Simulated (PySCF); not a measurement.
# C5H4F2: core binding energies at several levels of theory, part 2 of 4

PySCF 2.14.0. Atoms count from 0. Earlier steps stand in the parts before.

## (5) Core-electron binding energies: PBE0, X2C

What the job is given:

```
{"job": {"kind": "xps", "xc": "PBE0"}, "charge": 0, "multiplicity": 1}
C      2.464071     0.013354    -0.006238
C      1.023375     0.123612    -0.121256
C     -0.183640     0.216848    -0.219864
C     -1.590106     0.331842    -0.341168
F     -2.044731     1.221925    -1.231890
C     -2.495295    -0.370237     0.355053
F     -2.129165    -1.268957     1.253709
H      2.961521     0.635134    -0.766517
H      2.794160    -1.027450    -0.150423
H      2.810863     0.346740     0.984468
H     -3.573073    -0.246942     0.226724
```

With the program's defaults for keys left out, this is: delta-SCF UKS PBE0, pcX-2 on the ionised atom, pcseg-1 elsewhere, spin-free X2C.

The log of the run:

```text
ground state, core basis on atom 0 (C), 149 functions
  cycle   1  E = -392.21721360  |g| = 5.40e-01
  cycle   2  E = -392.17278479  |g| = 7.37e-01
  cycle   3  E = -392.27008033  |g| = 1.21e-01
  cycle   4  E = -392.27217235  |g| = 7.51e-02
  cycle   5  E = -392.27349592  |g| = 1.71e-02
  cycle   6  E = -392.27356175  |g| = 4.54e-03
  cycle   7  E = -392.27356721  |g| = 1.88e-03
  cycle   8  E = -392.27356570  |g| = 2.50e-04
  E(ground) = -392.27365290 Eh
hole in C 1s of atom 0
  cycle   1  E = -381.01763392  |g| = 1.51e+00
  cycle   2  E = -380.62791010  |g| = 1.57e+00
  cycle   3  E = -381.44622350  |g| = 4.87e-01
  cycle   4  E = -381.49324842  |g| = 3.80e-01
  cycle   5  E = -381.56416892  |g| = 3.35e-02
  cycle   6  E = -381.56453998  |g| = 1.77e-02
  cycle   7  E = -381.56468177  |g| = 5.61e-03
  cycle   8  E = -381.56470032  |g| = 1.80e-03
  cycle   9  E = -381.56470445  |g| = 1.00e-03
  cycle  10  E = -381.56470643  |g| = 4.90e-04
  E(ion) = -381.56477558 Eh   <S^2> = 0.7622   hole on atom = 1.000   binding energy = 291.403 eV
ground state, core basis on atom 1 (C), 149 functions
  cycle   1  E = -392.27924214  |g| = 6.04e-02
  cycle   2  E = -392.27913529  |g| = 2.74e-02
  cycle   3  E = -392.27898233  |g| = 3.68e-02
  cycle   4  E = -392.27931689  |g| = 6.82e-03
  cycle   5  E = -392.27932787  |g| = 8.98e-04
  cycle   6  E = -392.27932820  |g| = 1.54e-04
  E(ground) = -392.27954203 Eh
hole in C 1s of atom 1
  cycle   1  E = -381.03204492  |g| = 1.52e+00
  cycle   2  E = -379.92221231  |g| = 2.00e+00
  cycle   3  E = -381.44233240  |g| = 5.68e-01
  cycle   4  E = -381.56637837  |g| = 2.87e-01
  cycle   5  E = -381.60270326  |g| = 1.07e-01
  cycle   6  E = -381.60776582  |g| = 2.75e-02
  cycle   7  E = -381.60813683  |g| = 1.24e-02
  cycle   8  E = -381.60828755  |g| = 6.29e-03
  cycle   9  E = -381.60838585  |g| = 4.07e-03
  cycle  10  E = -381.60844654  |g| = 2.80e-03
  cycle  11  E = -381.60846656  |g| = 6.78e-04
  cycle  12  E = -381.60846733  |g| = 3.48e-04
  E(ion) = -381.60866706 Eh   <S^2> = 0.8141   hole on atom = 1.000   binding energy = 290.369 eV
ground state, core basis on atom 2 (C), 149 functions
  cycle   1  E = -392.28035141  |g| = 6.41e-02
  cycle   2  E = -392.27957218  |g| = 6.27e-02
  cycle   3  E = -392.28007482  |g| = 4.34e-02
  cycle   4  E = -392.28054228  |g| = 1.79e-03
  cycle   5  E = -392.28054367  |g| = 3.25e-04
  E(ground) = -392.28070071 Eh
hole in C 1s of atom 2
  cycle   1  E = -381.04745310  |g| = 1.52e+00
  cycle   2  E = -380.27339261  |g| = 1.86e+00
  cycle   3  E = -381.48201125  |g| = 5.47e-01
  cycle   4  E = -381.57561752  |g| = 2.79e-01
  cycle   5  E = -381.61130761  |g| = 7.13e-02
  cycle   6  E = -381.61391792  |g| = 2.40e-02
  cycle   7  E = -381.61424082  |g| = 8.52e-03
  cycle   8  E = -381.61433053  |g| = 4.87e-03
  cycle   9  E = -381.61440079  |g| = 3.27e-03
  cycle  10  E = -381.61443766  |g| = 2.00e-03
  cycle  11  E = -381.61444988  |g| = 7.20e-04
  cycle  12  E = -381.61445117  |g| = 4.75e-04
  E(ion) = -381.61463571 Eh   <S^2> = 0.7949   hole on atom = 1.000   binding energy = 290.238 eV
ground state, core basis on atom 3 (C), 149 functions
  cycle   1  E = -392.28180426  |g| = 6.41e-02
  cycle   2  E = -392.28173733  |g| = 3.51e-02
  cycle   3  E = -392.28187233  |g| = 2.36e-02
  cycle   4  E = -392.28196889  |g| = 5.20e-03
  cycle   5  E = -392.28197481  |g| = 1.24e-03
  cycle   6  E = -392.28197448  |g| = 1.74e-04
  E(ground) = -392.28204340 Eh
hole in C 1s of atom 3
  cycle   1  E = -380.95298604  |g| = 1.52e+00
  cycle   2  E = -379.81693007  |g| = 2.12e+00
  cycle   3  E = -381.36415587  |g| = 5.59e-01
  cycle   4  E = -381.43572963  |g| = 3.94e-01
  cycle   5  E = -381.50711516  |g| = 9.42e-02
  cycle   6  E = -381.51074080  |g| = 4.01e-02
  cycle   7  E = -381.51144056  |g| = 8.81e-03
  cycle   8  E = -381.51151903  |g| = 3.84e-03
  cycle   9  E = -381.51158078  |g| = 2.45e-03
  cycle  10  E = -381.51161591  |g| = 2.16e-03
  cycle  11  E = -381.51162695  |g| = 7.07e-04
  cycle  12  E = -381.51162930  |g| = 4.06e-04
  E(ion) = -381.51170251 Eh   <S^2> = 0.7955   hole on atom = 1.000   binding energy = 293.076 eV
ground state, core basis on atom 4 (F), 149 functions
  cycle   1  E = -392.32547895  |g| = 1.12e-01
  cycle   2  E = -392.32522457  |g| = 5.84e-02
  cycle   3  E = -392.32535039  |g| = 5.09e-02
  cycle   4  E = -392.32571589  |g| = 7.92e-03
  cycle   5  E = -392.32573154  |g| = 1.28e-03
  cycle   6  E = -392.32573108  |g| = 3.57e-04
  E(ground) = -392.32592977 Eh
hole in F 1s of atom 4
  cycle   1  E = -365.97707243  |g| = 2.60e+00
  cycle   2  E = -365.61393894  |g| = 2.25e+00
  cycle   3  E = -366.61865901  |g| = 7.32e-01
  cycle   4  E = -366.73551590  |g| = 5.44e-01
  cycle   5  E = -366.87726831  |g| = 1.30e-01
  cycle   6  E = -366.88484329  |g| = 4.43e-02
  cycle   7  E = -366.88564353  |g| = 1.57e-02
  cycle   8  E = -366.88577377  |g| = 2.04e-03
  cycle   9  E = -366.88577605  |g| = 8.17e-04
  cycle  10  E = -366.88577647  |g| = 2.84e-04
  E(ion) = -366.88595746 Eh   <S^2> = 0.7560   hole on atom = 1.000   binding energy = 692.257 eV
ground state, core basis on atom 5 (C), 149 functions
  cycle   1  E = -392.27937164  |g| = 8.90e-02
  cycle   2  E = -392.27823423  |g| = 1.05e-01
  cycle   3  E = -392.28007177  |g| = 2.05e-02
  cycle   4  E = -392.28011653  |g| = 1.34e-02
  cycle   5  E = -392.28016215  |g| = 1.65e-03
  cycle   6  E = -392.28016329  |g| = 2.49e-04
  E(ground) = -392.28034556 Eh
hole in C 1s of atom 5
  cycle   1  E = -380.96570607  |g| = 1.51e+00
  cycle   2  E = -378.04050710  |g| = 2.66e+00
  cycle   3  E = -381.19751823  |g| = 8.00e-01
  cycle   4  E = -381.48568080  |g| = 3.86e-01
  cycle   5  E = -381.53043363  |g| = 1.61e-01
  cycle   6  E = -381.53928347  |g| = 7.79e-02
  cycle   7  E = -381.54230219  |g| = 2.53e-02
  cycle   8  E = -381.54256796  |g| = 7.45e-03
  cycle   9  E = -381.54261117  |g| = 3.13e-03
  cycle  10  E = -381.54262153  |g| = 1.74e-03
  cycle  11  E = -381.54262937  |g| = 1.10e-03
  cycle  12  E = -381.54263134  |g| = 5.69e-04
  cycle  13  E = -381.54263195  |g| = 1.60e-04
  E(ion) = -381.54277557 Eh   <S^2> = 0.7803   hole on atom = 1.000   binding energy = 292.184 eV
ground state, core basis on atom 6 (F), 149 functions
  cycle   1  E = -392.32572465  |g| = 1.11e-01
  cycle   2  E = -392.32550305  |g| = 5.48e-02
  cycle   3  E = -392.32560098  |g| = 4.93e-02
  cycle   4  E = -392.32594484  |g| = 2.11e-03
  cycle   5  E = -392.32594486  |g| = 1.17e-03
  cycle   6  E = -392.32594517  |g| = 2.46e-04
  E(ground) = -392.32588957 Eh
hole in F 1s of atom 6
  cycle   1  E = -365.96975056  |g| = 2.60e+00
  cycle   2  E = -365.55620860  |g| = 2.25e+00
  cycle   3  E = -366.56349271  |g| = 7.30e-01
  cycle   4  E = -366.74239625  |g| = 5.04e-01
  cycle   5  E = -366.86856149  |g| = 1.34e-01
  cycle   6  E = -366.87314055  |g| = 9.12e-02
  cycle   7  E = -366.87732635  |g| = 1.16e-02
  cycle   8  E = -366.87737391  |g| = 4.55e-03
  cycle   9  E = -366.87738260  |g| = 1.08e-03
  cycle  10  E = -366.87738333  |g| = 3.15e-04
  E(ion) = -366.87734275 Eh   <S^2> = 0.7553   hole on atom = 1.000   binding energy = 692.490 eV
```

It took 55 s on 1 thread of Arm Neoverse V1, shared host; peak memory 0.55 GiB.

The holes in one table. −ε is the ground-state orbital energy:

```
     hole  stands for                                  environment  ΔSCF (eV)  −ε (eV)   ⟨S²⟩
C1s on C0          C0                    propargylic methyl carbon     291.40    279.3  0.762
C1s on C1          C1                                alkyne carbon     290.37    279.1  0.814
C1s on C2          C2                                alkyne carbon     290.24    278.7  0.795
C1s on C3          C3  fully substituted alkene carbon bonded to F     293.08    281.3  0.795
F1s on F4          F4                             vinylic fluorine     692.26    675.2  0.756
C1s on C5          C5                        alkene CH bonded to F     292.18    280.9  0.780
F1s on F6          F6                             vinylic fluorine     692.49    675.4  0.755
```

## (6) Core holes by ΔSCF: PBE, X2C

The job, as its differences from that of step 5:

```diff
@@ -1,2 +1,2 @@
-{"job": {"kind": "xps", "xc": "PBE0"}, "charge": 0, "multiplicity": 1}
+{"job": {"kind": "xps", "xc": "PBE"}, "charge": 0, "multiplicity": 1}
 C      2.464071     0.013354    -0.006238
```

Level: delta-SCF UKS PBE, pcX-2 on the ionised atom, pcseg-1 elsewhere, spin-free X2C.

The log of the run:

```text
ground state, core basis on atom 0 (C), 149 functions
  cycle   1  E = -392.20230703  |g| = 5.77e-01
  cycle   2  E = -392.07460748  |g| = 9.78e-01
  cycle   3  E = -392.25124448  |g| = 2.85e-01
  cycle   4  E = -392.26928378  |g| = 1.28e-01
  cycle   5  E = -392.27312847  |g| = 3.96e-02
  cycle   6  E = -392.27345237  |g| = 1.40e-02
  cycle   7  E = -392.27348935  |g| = 7.26e-03
  cycle   8  E = -392.27350301  |g| = 1.15e-03
  cycle   9  E = -392.27350362  |g| = 1.87e-04
  E(ground) = -392.27361608 Eh
hole in C 1s of atom 0
  cycle   1  E = -381.03114683  |g| = 1.52e+00
  cycle   2  E = -377.40167795  |g| = 2.76e+00
  cycle   3  E = -380.48214218  |g| = 1.25e+00
  cycle   4  E = -381.41226110  |g| = 5.89e-01
  cycle   5  E = -381.56271631  |g| = 2.18e-01
  cycle   6  E = -381.57108939  |g| = 1.49e-01
  cycle   7  E = -381.58018920  |g| = 3.43e-02
  cycle   8  E = -381.58046323  |g| = 2.15e-02
  cycle   9  E = -381.58067628  |g| = 7.80e-03
  cycle  10  E = -381.58071042  |g| = 2.08e-03
  cycle  11  E = -381.58071302  |g| = 4.76e-04
  E(ion) = -381.58080571 Eh   <S^2> = 0.7599   hole on atom = 1.000   binding energy = 290.966 eV
ground state, core basis on atom 1 (C), 149 functions
  cycle   1  E = -392.27859852  |g| = 7.53e-02
  cycle   2  E = -392.27772404  |g| = 6.06e-02
  cycle   3  E = -392.27640825  |g| = 9.25e-02
  cycle   4  E = -392.27867594  |g| = 1.45e-02
  cycle   5  E = -392.27872669  |g| = 3.03e-03
  cycle   6  E = -392.27872921  |g| = 9.03e-04
  cycle   7  E = -392.27872928  |g| = 2.83e-04
  E(ground) = -392.27901308 Eh
hole in C 1s of atom 1
  cycle   1  E = -381.04969752  |g| = 1.53e+00
  cycle   2  E = -378.74107333  |g| = 2.52e+00
  cycle   3  E = -381.34417360  |g| = 7.03e-01
  cycle   4  E = -381.47099054  |g| = 4.91e-01
  cycle   5  E = -381.59306545  |g| = 2.50e-01
  cycle   6  E = -381.62243841  |g| = 9.36e-02
  cycle   7  E = -381.62577978  |g| = 4.85e-02
  cycle   8  E = -381.62679403  |g| = 1.66e-02
  cycle   9  E = -381.62689593  |g| = 5.20e-03
  cycle  10  E = -381.62690886  |g| = 1.83e-03
  cycle  11  E = -381.62691277  |g| = 1.15e-03
  cycle  12  E = -381.62691374  |g| = 6.18e-04
  cycle  13  E = -381.62691405  |g| = 2.97e-04
  E(ion) = -381.62717886 Eh   <S^2> = 0.7848   hole on atom = 1.000   binding energy = 289.851 eV
ground state, core basis on atom 2 (C), 149 functions
  cycle   1  E = -392.27959423  |g| = 7.94e-02
  cycle   2  E = -392.27683877  |g| = 1.09e-01
  cycle   3  E = -392.27825799  |g| = 7.88e-02
  cycle   4  E = -392.27982377  |g| = 1.18e-02
  cycle   5  E = -392.27986599  |g| = 2.91e-03
  cycle   6  E = -392.27986749  |g| = 5.68e-04
  cycle   7  E = -392.27986733  |g| = 2.26e-04
  E(ground) = -392.28007848 Eh
hole in C 1s of atom 2
  cycle   1  E = -381.06364625  |g| = 1.53e+00
  cycle   2  E = -379.40245294  |g| = 2.35e+00
  cycle   3  E = -381.42303100  |g| = 6.59e-01
  cycle   4  E = -381.52324237  |g| = 4.75e-01
  cycle   5  E = -381.61867329  |g| = 1.72e-01
  cycle   6  E = -381.63154768  |g| = 5.42e-02
  cycle   7  E = -381.63259353  |g| = 1.49e-02
  cycle   8  E = -381.63267079  |g| = 5.28e-03
  cycle   9  E = -381.63268273  |g| = 3.48e-03
  cycle  10  E = -381.63268909  |g| = 1.80e-03
  cycle  11  E = -381.63269121  |g| = 7.76e-04
  cycle  12  E = -381.63269271  |g| = 3.52e-04
  E(ion) = -381.63293294 Eh   <S^2> = 0.7742   hole on atom = 1.000   binding energy = 289.724 eV
ground state, core basis on atom 3 (C), 149 functions
  cycle   1  E = -392.28066636  |g| = 7.92e-02
  cycle   2  E = -392.28014612  |g| = 6.15e-02
  cycle   3  E = -392.28040934  |g| = 4.79e-02
  cycle   4  E = -392.28081032  |g| = 1.71e-02
  cycle   5  E = -392.28088745  |g| = 3.13e-03
  cycle   6  E = -392.28088965  |g| = 3.67e-04
  E(ground) = -392.28098613 Eh
hole in C 1s of atom 3
  cycle   1  E = -380.97410723  |g| = 1.53e+00
  cycle   2  E = -377.65051222  |g| = 3.00e+00
  cycle   3  E = -381.01010439  |g| = 1.06e+00
  cycle   4  E = -381.35012063  |g| = 6.60e-01
  cycle   5  E = -381.50706269  |g| = 2.40e-01
  cycle   6  E = -381.51902277  |g| = 1.72e-01
  cycle   7  E = -381.53203434  |g| = 5.54e-02
  cycle   8  E = -381.53372901  |g| = 2.34e-02
  cycle   9  E = -381.53401860  |g| = 5.21e-03
  cycle  10  E = -381.53403428  |g| = 1.25e-03
  cycle  11  E = -381.53403553  |g| = 8.63e-04
  cycle  12  E = -381.53403686  |g| = 3.87e-04
  E(ion) = -381.53413732 Eh   <S^2> = 0.7716   hole on atom = 1.000   binding energy = 292.437 eV
ground state, core basis on atom 4 (F), 149 functions
  cycle   1  E = -392.32445349  |g| = 1.41e-01
  cycle   2  E = -392.32326351  |g| = 1.02e-01
  cycle   3  E = -392.32337055  |g| = 9.75e-02
  cycle   4  E = -392.32468940  |g| = 2.18e-02
  cycle   5  E = -392.32482517  |g| = 3.07e-03
  cycle   6  E = -392.32482620  |g| = 2.07e-03
  cycle   7  E = -392.32482839  |g| = 4.35e-04
  E(ground) = -392.32509669 Eh
hole in F 1s of atom 4
  cycle   1  E = -365.98471077  |g| = 2.61e+00
  cycle   2  E = -364.58254018  |g| = 2.78e+00
  cycle   3  E = -366.07601703  |g| = 1.22e+00
  cycle   4  E = -366.52876679  |g| = 8.38e-01
  cycle   5  E = -366.82617338  |g| = 3.73e-01
  cycle   6  E = -366.88669759  |g| = 1.47e-01
  cycle   7  E = -366.89322058  |g| = 9.24e-02
  cycle   8  E = -366.89826109  |g| = 9.87e-03
  cycle   9  E = -366.89829846  |g| = 5.21e-03
  cycle  10  E = -366.89831026  |g| = 1.50e-03
  cycle  11  E = -366.89831154  |g| = 5.56e-04
  cycle  12  E = -366.89831111  |g| = 1.20e-04
  E(ion) = -366.89856042 Eh   <S^2> = 0.7549   hole on atom = 1.000   binding energy = 691.891 eV
ground state, core basis on atom 5 (C), 149 functions
  cycle   1  E = -392.27863421  |g| = 9.51e-02
  cycle   2  E = -392.27524512  |g| = 1.42e-01
  cycle   3  E = -392.27861858  |g| = 5.25e-02
  cycle   4  E = -392.27886744  |g| = 4.32e-02
  cycle   5  E = -392.27935069  |g| = 6.71e-03
  cycle   6  E = -392.27936114  |g| = 7.00e-04
  cycle   7  E = -392.27936227  |g| = 2.46e-04
  E(ground) = -392.27959035 Eh
hole in C 1s of atom 5
  cycle   1  E = -380.98695979  |g| = 1.53e+00
  cycle   2  E = -376.46783011  |g| = 3.01e+00
  cycle   3  E = -379.85167163  |g| = 1.78e+00
  cycle   4  E = -381.46252724  |g| = 5.17e-01
  cycle   5  E = -381.47413596  |g| = 4.32e-01
  cycle   6  E = -381.54151215  |g| = 2.00e-01
  cycle   7  E = -381.55755080  |g| = 1.05e-01
  cycle   8  E = -381.56288164  |g| = 2.56e-02
  cycle   9  E = -381.56321199  |g| = 8.35e-03
  cycle  10  E = -381.56323070  |g| = 3.92e-03
  cycle  11  E = -381.56323563  |g| = 1.27e-03
  cycle  12  E = -381.56323749  |g| = 2.59e-04
  E(ion) = -381.56341406 Eh   <S^2> = 0.7693   hole on atom = 1.000   binding energy = 291.602 eV
ground state, core basis on atom 6 (F), 149 functions
  cycle   1  E = -392.32484839  |g| = 1.40e-01
  cycle   2  E = -392.32365760  |g| = 9.92e-02
  cycle   3  E = -392.32352229  |g| = 1.01e-01
  cycle   4  E = -392.32504648  |g| = 2.22e-02
  cycle   5  E = -392.32518644  |g| = 2.63e-03
  cycle   6  E = -392.32518613  |g| = 2.24e-03
  cycle   7  E = -392.32518832  |g| = 2.99e-04
  E(ground) = -392.32511255 Eh
hole in F 1s of atom 6
  cycle   1  E = -365.97677451  |g| = 2.61e+00
  cycle   2  E = -363.55734969  |g| = 2.92e+00
  cycle   3  E = -363.84850620  |g| = 2.21e+00
  cycle   4  E = -366.77858062  |g| = 5.00e-01
  cycle   5  E = -366.52146617  |g| = 8.33e-01
  cycle   6  E = -366.87182789  |g| = 1.81e-01
  cycle   7  E = -366.88676389  |g| = 5.71e-02
  cycle   8  E = -366.88812053  |g| = 2.85e-02
  cycle   9  E = -366.88847333  |g| = 8.98e-03
  cycle  10  E = -366.88850281  |g| = 2.37e-03
  cycle  11  E = -366.88850574  |g| = 6.41e-04
  cycle  12  E = -366.88850591  |g| = 1.28e-04
  E(ion) = -366.88845422 Eh   <S^2> = 0.7543   hole on atom = 1.000   binding energy = 692.167 eV
```

Run time: 27 s. Hardware: 1 thread of Arm Neoverse V1, shared host; peak memory 0.49 GiB.

The holes in one table. −ε is the ground-state orbital energy:

```
     hole  stands for                                  environment  ΔSCF (eV)  −ε (eV)   ⟨S²⟩
C1s on C0          C0                    propargylic methyl carbon     290.97    270.0  0.760
C1s on C1          C1                                alkyne carbon     289.85    269.7  0.785
C1s on C2          C2                                alkyne carbon     289.72    269.3  0.774
C1s on C3          C3  fully substituted alkene carbon bonded to F     292.44    271.8  0.772
F1s on F4          F4                             vinylic fluorine     691.89    661.1  0.755
C1s on C5          C5                        alkene CH bonded to F     291.60    271.4  0.769
F1s on F6          F6                             vinylic fluorine     692.17    661.3  0.754
```

(Continued in part 3 of 4.)
